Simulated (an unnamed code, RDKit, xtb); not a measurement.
**C5H5NOS2: ranking a sample of isomers**

Which of a sample of isomers of C5H5NOS2 is the most stable in the gas at 298.15 K, and what are its properties? The sample is small against all isomers, and the most stable one of this formula need not be in it.

The funnel: GFN2-xTB relaxations, single points with a density functional, relaxations at B3LYP/def2-SVP, harmonic vibrations (at GFN2-xTB), and a last energy at a higher level. All values are calculated.

## 1. Candidates

Isomers were taken from a list of plausible structures; this is a sample, not all of them. That gives 10 candidates.

| label | SMILES | spin |
| --- | --- | --- |
| c045 | S=c1ccoc(CS)n1 | singlet |
| c154 | O=[S@@]1CCc2csnc21 | singlet |
| c362 | O=[S@@]1CCc2cnsc21 | singlet |
| c381 | Nc1cc(=O)c(S)cs1 | singlet |
| c656 | CC(=S)Oc1cncs1 | singlet |
| c821 | N#CCSCOC=C=S | singlet |
| c829 | O=C(CS)c1cscn1 | singlet |
| c886 | CSc1csnc1C=O | singlet |
| c967 | C=C[S@](=O)c1ccns1 | singlet |
| c993 | CSc1cc(=O)cns1 | singlet |

Candidates are built by distance geometry, with a force field where one applies, in up to four conformers (letters a to d).

**Question.** With final energies at CCSD(T)/def2-SVP + MP2/def2-TZVPP - MP2/def2-SVP, which structure will this search put lowest in free energy, and by what margin?

| quantity | value |
| --- | --- |
| lowest structure found | O=C(CS)c1cscn1, singlet |
| next finalist | Nc1cc(=O)c(S)cs1, singlet, 4.0 kcal/mol higher in G |
| share at equilibrium, among the finalists | 99.9 % |

The search ends on `O=C(CS)c1cscn1`. Among the finalists first place is clear (4.0 kcal/mol); structures outside the list aren't covered. HF/STO-3G, HF/def2-SVP and MP2/def2-SVP already put its bonding pattern lowest among the structures in one piece; GFN2-xTB favours the singlet CC(=S)Oc1cncs1 (c656b, not a finalist); r2SCAN-D4/def2-SVP and B3LYP/def2-SVP favour the singlet Nc1cc(=O)c(S)cs1. 2 minima inside the window were never screened. Lowest found is not proven lowest: the search is finite, and each finalist counts with one conformer. Only 10 drawn patterns were tried, so whole families of isomers are missing, and the result ranks this sample alone.

One program was a development build of the unnamed code.
